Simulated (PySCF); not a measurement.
**C₅H₁₂N₂: a tour of settings**

Aim: see how C₅H₁₂N₂ (`C=CC(CN)CN`) answers to the choice of functional, basis, grid and SCF options.

The runs use PySCF 2.14.0, with density-fitted response routines of our own; the level of theory stands in each step. All values are computed, except where a source is named. Atoms count from 0, in the outputs and in this text.

## (1) Starting geometry

19 atoms, charge 0, multiplicity 1; geometry from: GFN2-xTB.

Bonds of the start (Å): C0–C1 1.32, C1–C2 1.50, C2–C3 1.54, C3–N4 1.46, C2–C5 1.55, C5–N6 1.45, C0–H7 1.08, C0–H8 1.08, C1–H9 1.08, C2–H10 1.10, C3–H11 1.10, C3–H12 1.09, N4–H13 1.01, N4–H14 1.02, C5–H15 1.09, C5–H16 1.09, N6–H17 1.02, N6–H18 1.01.

## (2) Ultraviolet spectrum: PBE0/def2-SVPD

The job: settings as JSON, then the geometry in Å.

```
{"job": {"kind": "uv", "xc": "PBE0", "basis": "def2-SVPD", "nstates": 12, "ntriplets": 0, "tda": true, "scf": {"guess": "huckel"}}, "charge": 0, "multiplicity": 1}
C     -0.320043     2.324029     1.238680
C      0.051908     1.089162     0.957078
C     -0.140890     0.433238    -0.374838
C     -1.209819    -0.674549    -0.305349
N     -0.873390    -1.706908     0.666362
C      1.198487    -0.110490    -0.937043
N      1.866545    -1.133824    -0.165258
H     -0.161581     2.762156     2.209761
H     -0.798660     2.953229     0.505659
H      0.531986     0.484348     1.715827
H     -0.509836     1.182439    -1.084360
H     -2.183802    -0.199003    -0.097841
H     -1.273375    -1.155457    -1.286158
H     -1.528713    -2.477713     0.595373
H     -0.940486    -1.333025     1.607653
H      1.887920     0.730688    -1.059810
H      1.000110    -0.530732    -1.928478
H      1.201894    -1.873221     0.047684
H      2.191941    -0.755115     0.717923
```

Method: TDA PBE0/def2-SVPD, vertical, gas phase, core orbitals frozen in the response.

Command:

```
$ OMP_NUM_THREADS=1 python probes_run.py task.json out
```

This one command runs all jobs of the session in turn.

Standard output:

```text
final grid: 142488 points
cycle   1  E = -304.8769723713  dE = -1.367e+00  |g| = 2.618e+00  |ddm| = 1.291e+01
cycle   2  E = -297.3975539673  dE =  7.479e+00  |g| = 4.858e+00  |ddm| = 3.715e+02
cycle   3  E = -306.3212618872  dE = -8.924e+00  |g| = 1.106e+00  |ddm| = 3.720e+02
cycle   4  E = -306.6026131164  dE = -2.814e-01  |g| = 4.640e-01  |ddm| = 3.751e+00
cycle   5  E = -306.6485267732  dE = -4.591e-02  |g| = 1.774e-01  |ddm| = 1.319e+00
cycle   6  E = -306.6557204644  dE = -7.194e-03  |g| = 5.253e-02  |ddm| = 4.137e-01
cycle   7  E = -306.6563777165  dE = -6.573e-04  |g| = 7.193e-03  |ddm| = 1.241e-01
cycle   8  E = -306.6563878780  dE = -1.016e-05  |g| = 3.188e-03  |ddm| = 2.679e-02
cycle   9  E = -306.6563899746  dE = -2.097e-06  |g| = 6.847e-04  |ddm| = 1.182e-02
cycle  10  E = -306.6563900760  dE = -1.014e-07  |g| = 2.118e-04  |ddm| = 2.851e-03
cycle  11  E = -306.6563900876  dE = -1.160e-08  |g| = 5.306e-05  |ddm| = 9.465e-04
cycle  12  E = -306.6563900881  dE = -5.080e-10  |g| = 2.649e-05  |ddm| = 2.013e-04
converged SCF energy = -306.6563900881

Static polarisability (au): isotropic 79.839, principal 71.842 74.001 93.673

Singlet excitations
state   eV       nm        f      main configurations
  1   5.2269    237.2   0.02787   H->L 0.98
  2   5.6716    218.6   0.00602   H->L+1 0.93
  3   6.1169    202.7   0.01440   H->L+2 0.96
  4   6.4204    193.1   0.00085   H-1->L 0.72, H->L+3 0.13
  5   6.5557    189.1   0.02847   H->L+3 0.51, H-1->L 0.24, H->L+4 0.15
  6   6.7359    184.1   0.02524   H->L+4 0.46, H->L+3 0.30, H-1->L+1 0.17
  7   6.9962    177.2   0.00909   H-1->L+1 0.62, H->L+4 0.29
  8   7.2251    171.6   0.05868   H-2->L+1 0.79, H-2->L 0.09
  9   7.2671    170.6   0.02446   H->L+5 0.47, H-1->L+2 0.41
 10   7.4519    166.4   0.00775   H->L+5 0.43, H-1->L+2 0.38
 11   7.5012    165.3   0.00205   H->L+6 0.67
 12   7.5891    163.4   0.02126   H-2->L+2 0.56, H->L+7 0.20, H->L+6 0.10
```

It took 75 s on 1 thread of Arm Neoverse N1, shared host; peak memory 0.89 GiB.

Frontier orbitals and where they lie:

```tsv
orbital	eV	atoms
HOMO−3	-9.22	C1 18 %, C2 16 %, C5 9 %
HOMO−2	-7.71	C0 36 %, C1 34 %, C3 5 %
HOMO−1	-7.45	N4 41 %, N6 17 %, C3 10 %
HOMO	-6.13	N6 48 %, N4 14 %, C5 9 %
LUMO	0.11	C0 32 %, C1 30 %, H8 6 %
LUMO+1	0.63	C3 13 %, H13 10 %, C0 10 %
LUMO+2	1.02	H10 14 %, H9 12 %, H12 10 %
```

With each of the 12 states as a Gaussian band of 0.4 eV half-width at 1/e, the curve within the window shown has maxima at 235 nm (ε 1,200), 171 nm (ε 4,600) L/(mol cm). Beyond the last state computed it falls off for lack of states. The curve at chosen wavelengths:

| nm | ε (L/mol/cm) |
| --- | --- |
| 157 | 860 |
| 161 | 2032 |
| 166 | 3769 |
| 170 | 4534 |
| 175 | 4254 |
| 179 | 3614 |
| 183 | 3097 |
| 188 | 2595 |
| 192 | 2156 |
| 197 | 1598 |
| 201 | 1236 |
| 205 | 974 |
| 210 | 775 |
| 214 | 714 |
| 219 | 763 |
| 223 | 882 |
| 227 | 1031 |
| 232 | 1177 |
| 236 | 1210 |
| 241 | 1121 |
| 245 | 966 |
| 249 | 774 |
| 254 | 533 |
| 258 | 369 |
| 263 | 215 |
| 267 | 132 |

Leading natural transition orbitals of singlet state 8: the hole lies on C0, C1 about 34 % each; the particle on H14 18 %; H7, H9 about 13 % each; H11, H13 about 10 % each.

Leading natural transition orbitals of singlet state 1: the hole lies on N6 48 %; N4 13 %; C2 8 %; the particle on C0, C1 about 25 % each; H7, H8, H9 about 9 % each.

Ground-state properties from the same run:

```tsv
property	computed
dipole moment (D)	2.67
polarisability (Å³)	11.83
HOMO–LUMO gap (eV)	6.24
−ε(HOMO) (eV)	6.13
```

Orbitals, density, ELF and potential are computed afterwards from the orbital file.

Frontier orbitals at PBE0/def2-SVPD, with the share of their density that lies nearest to each atom:

```tsv
orbital	energy (eV)	lies on
HOMO	-6.13	N6 48 %; N4 12 %; C2 7 %
LUMO	0.11	C0, C1 about 25 % each; H7, H8, H9 about 9 % each
```

ELF in a plane through or near 6 of the atoms.

Ten even steps from ' ' (0.00) to '@' (1.00):
```
                                                        
                                                        
                                                        
                          ##@@@@==                      
                        ==@@@@@@@@                      
                    ..--**@@@@@@##                      
                    ==**::%%@@%%..                      
                  ..****::--**::    ..::....            
                    --++**@@%%==::  ..::==--..          
                        ====**--++....##@@@@##..        
                    ::--##%%::==++..::%%@@@@%%--        
                  ::**==::##**::..  ::%%@@@@##..        
                  ..++::**++++..    ..==****--          
                    ::==%%@@@@**      ....              
                      ::%%@@@@%%                        
                        --%%@@##                        
                          ::--..                        
                                                        
                                                        
                                                        
```
The map spans 11.8 Å across and 9.8 Å up, centred on the molecule. Atoms in the plane (x, y in Å): C2 (0.2, 0.1), C3 (-0.7, -1.1), C5 (-0.5, 1.4), H8 (3.0, -0.3), H11 (-0.1, -2.0), H15 (0.2, 2.3).

On the surface of density 0.002 e/bohr³ the electrostatic potential runs from -1.94 V near N6 to 1.49 V near H13.

## (3) TDDFT and polarisability: CAM-B3LYP/pcSseg-1

Settings changed since step 2:

```diff
@@ -1,2 +1,2 @@
-{"job": {"kind": "uv", "xc": "PBE0", "basis": "def2-SVPD", "nstates": 12, "ntriplets": 0, "tda": true, "scf": {"guess": "huckel"}}, "charge": 0, "multiplicity": 1}
+{"job": {"kind": "uv", "xc": "CAM-B3LYP", "basis": "pcSseg-1", "nstates": 12, "ntriplets": 5, "tda": false}, "charge": 0, "multiplicity": 1}
 C     -0.320043     2.324029     1.238680
```

With the program's defaults for keys left out, this is: TDDFT CAM-B3LYP/pcSseg-1, vertical, gas phase, core orbitals frozen in the response.

Standard output:

```text
coarse grid: 15000 points
cycle   1  E = -306.9122688240  dE =  8.729e-01  |g| = 4.682e-01  |ddm| = 3.687e+00
cycle   2  E = -306.9288529858  dE = -1.658e-02  |g| = 4.253e-01  |ddm| = 7.653e-01
cycle   3  E = -306.9652709478  dE = -3.642e-02  |g| = 5.164e-02  |ddm| = 3.445e-01
cycle   4  E = -306.9657675228  dE = -4.966e-04  |g| = 1.814e-02  |ddm| = 5.102e-02
cycle   5  E = -306.9658447118  dE = -7.719e-05  |g| = 4.933e-03  |ddm| = 2.063e-02
cycle   6  E = -306.9658509531  dE = -6.241e-06  |g| = 8.277e-04  |ddm| = 5.550e-03
final grid: 142488 points
cycle   7  E = -307.0214268529  dE = -3.978e-05  |g| = 5.248e-03  |ddm| = 2.316e-02
cycle   8  E = -307.0214276935  dE = -8.407e-07  |g| = 5.083e-03  |ddm| = 9.011e-03
cycle   9  E = -307.0214335659  dE = -5.872e-06  |g| = 5.358e-04  |ddm| = 4.283e-03
cycle  10  E = -307.0214336227  dE = -5.685e-08  |g| = 2.355e-04  |ddm| = 5.875e-04
cycle  11  E = -307.0214336361  dE = -1.340e-08  |g| = 4.908e-05  |ddm| = 2.061e-04
cycle  12  E = -307.0214336367  dE = -5.521e-10  |g| = 1.702e-05  |ddm| = 5.919e-05
converged SCF energy = -307.0214336367

Static polarisability (au): isotropic 68.968, principal 59.027 63.709 84.170

Singlet excitations
state   eV       nm        f      main configurations
  1   5.9851    207.2   0.03084   H->L 0.95
  2   6.3645    194.8   0.01575   H->L+1 0.74
  3   6.9024    179.6   0.03190   H->L+2 0.76
  4   7.1251    174.0   0.01658   H-1->L 0.24, H->L+4 0.22, H-1->L+1 0.20
  5   7.4394    166.7   0.09107   H-1->L 0.59, H-1->L+1 0.11, H->L+4 0.09
  6   7.7040    160.9   0.29734   H-2->L 0.86
  7   7.7558    159.9   0.04516   H->L+3 0.47, H->L+4 0.10
  8   7.9648    155.7   0.00888   H-1->L+2 0.28, H->L+7 0.21
  9   8.0374    154.3   0.01686   H-3->L 0.58, H->L+4 0.11
 10   8.0683    153.7   0.03288   H-2->L+1 0.35, H-2->L+2 0.21, H-2->L+3 0.11
 11   8.2055    151.1   0.00820   H->L+4 0.32, H-1->L+1 0.28, H-3->L 0.14
 12   8.3488    148.5   0.00385   H-2->L+2 0.38, H->L+8 0.19

Triplet excitations (Tamm-Dancoff, eV): 4.4613 5.9240 6.0303 6.6861 6.8947
```

It took 69 s on 1 thread of Arm Neoverse N1, shared host; peak memory 0.97 GiB.

Key values: HOMO -7.40 eV, LUMO 1.38 eV; lowest singlet 5.99 eV.

## (4) TDDFT and polarisability: OPBE/def2-SVPD

Settings changed since step 3:

```diff
@@ -1,2 +1,2 @@
-{"job": {"kind": "uv", "xc": "CAM-B3LYP", "basis": "pcSseg-1", "nstates": 12, "ntriplets": 5, "tda": false}, "charge": 0, "multiplicity": 1}
+{"job": {"kind": "uv", "xc": "OPBE", "basis": "def2-SVPD", "nstates": 12, "ntriplets": 0, "tda": false, "grid": 0, "scf": {"max_cycle": 64}}, "charge": 0, "multiplicity": 1}
 C     -0.320043     2.324029     1.238680
```

Level: TDDFT OPBE/def2-SVPD, vertical, gas phase, core orbitals frozen in the response.

Standard output:

```text
final grid: 15000 points
cycle   1  E = -306.7860971675  dE =  4.169e-01  |g| = 6.073e-01  |ddm| = 9.140e+00
cycle   2  E = -306.6383981904  dE =  1.477e-01  |g| = 9.862e-01  |ddm| = 1.463e+01
cycle   3  E = -306.8845689386  dE = -2.462e-01  |g| = 1.142e-01  |ddm| = 1.169e+01
cycle   4  E = -306.8867836197  dE = -2.215e-03  |g| = 6.291e-02  |ddm| = 5.031e-01
cycle   5  E = -306.8877008568  dE = -9.172e-04  |g| = 2.583e-02  |ddm| = 1.759e-01
cycle   6  E = -306.8878685398  dE = -1.677e-04  |g| = 7.558e-03  |ddm| = 8.046e-02
cycle   7  E = -306.8878826892  dE = -1.415e-05  |g| = 1.141e-03  |ddm| = 3.965e-02
cycle   8  E = -306.8878829749  dE = -2.857e-07  |g| = 4.449e-04  |ddm| = 4.673e-03
cycle   9  E = -306.8878830175  dE = -4.260e-08  |g| = 1.368e-04  |ddm| = 1.539e-03
cycle  10  E = -306.8878830224  dE = -4.812e-09  |g| = 2.988e-05  |ddm| = 5.926e-04
cycle  11  E = -306.8878830226  dE = -2.281e-10  |g| = 1.073e-05  |ddm| = 1.430e-04
converged SCF energy = -306.8878830226

Static polarisability (au): isotropic 81.005, principal 72.625 75.019 95.370

Singlet excitations
state   eV       nm        f      main configurations
  1   4.0363    307.2   0.01934   H->L 0.99
  2   4.6595    266.1   0.00234   H->L+1 1.00
  3   5.0697    244.6   0.00938   H->L+2 1.00
  4   5.2054    238.2   0.00398   H-1->L 0.99
  5   5.3190    233.1   0.00593   H->L+3 1.00
  6   5.7526    215.5   0.01403   H->L+4 0.98
  7   5.8991    210.2   0.00622   H-1->L+1 0.98
  8   6.2186    199.4   0.00103   H->L+5 0.92
  9   6.2980    196.9   0.01688   H-1->L+2 0.91
 10   6.3810    194.3   0.00287   H->L+6 0.98
 11   6.4475    192.3   0.03169   H-2->L+1 0.89
 12   6.5458    189.4   0.00552   H-1->L+3 0.97
```

Wall time 54 s (1 thread of Arm Neoverse N1, shared host); peak memory 0.81 GiB.

The run ended normally, but its values are not to be used for the molecule: grid level 0 is too coarse. Its HOMO lies at -4.65 eV, against -6.13 eV in step 2 (PBE0/def2-SVPD), a different level, so the two don't compare directly.

[end of part 1 of 2]
